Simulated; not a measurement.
# Li2Mg: the cost of one run

Method: DFT PBEsol, scalar-relativistic, plane waves, PAW.

1 further run of the same task is left out (set aside as unsound or not needed). Runs told in other sessions of the task aren't counted.

### Step 1. The starting structure

Symmetry: Fd-3m, No. 227, cubic system. Conventional cell: a = 6.935 Å, b = 6.935 Å, c = 6.935 Å, α = 90.00°, β = 90.00°, γ = 90.00°. Mg (site symmetry -43m) is surrounded by 12 Cu at 2.88 Å and 4 Mg at 3.00 Å. Around Cu (site symmetry -3m) lie 6 Cu at 2.45 Å and 6 Mg at 2.88 Å.

Coordinates:

```xyz
6
Lattice="0.0000 3.4677 3.4677 3.4677 0.0000 3.4677 3.4677 3.4677 0.0000" Properties=species:S:1:pos:R:3 pbc="T T T"
Mg    0.0000    0.0000    0.0000
Mg    1.7338    1.7338    1.7338
Cu    4.3346    4.3346    4.3346
Cu    4.3346    2.6007    2.6007
Cu    2.6007    2.6007    4.3346
Cu    2.6007    4.3346    2.6007
```

It is the result of an earlier relaxation at this level (volume 13.90 Å³/atom; gap on the mesh: none (metal)).

### Step 2. Cu → Li: the starting cell

The start of Li2Mg: fractional positions of relaxed MgCu2, cell scaled by 0.987, a guess from tabulated radii.

### Step 3. A first look at the start (Li2Mg)

File input.yaml:

```yaml
crystal:
  lattice:
    - [0.0, 3.4213405781, 3.4213405781]
    - [3.4213405781, 0.0, 3.4213405781]
    - [3.4213405781, 3.4213405781, 0.0]
  atoms:
    - { symbol: Mg, position: [0.0, 0.0, 0.0] }
    - { symbol: Mg, position: [0.25, 0.25, 0.25] }
    - { symbol: Li, position: [0.625, 0.625, 0.625] }
    - { symbol: Li, position: [0.125, 0.625, 0.625] }
    - { symbol: Li, position: [0.625, 0.625, 0.125] }
    - { symbol: Li, position: [0.625, 0.125, 0.625] }
basis:
  ecutwfc: 420
kpoints:
  mp_grid: { grid: [4, 4, 4] }
hamiltonian:
  xc: pbesol
scf:
  occupations: { method: gaussian, width: 0.1 }
output:
  forces: true
  stress: true
  eigenvalues: true
```

Started as:

```sh
$ dft run input.yaml --threads 1 --pin off --max-ram 2560MiB --backend cpu --events-out ev --progress --plain --runs-dir out
```

What time and memory should one allow on 1 thread of Arm Neoverse N1, shared host?

About 1.9 s, with a peak of 0.3 GiB.
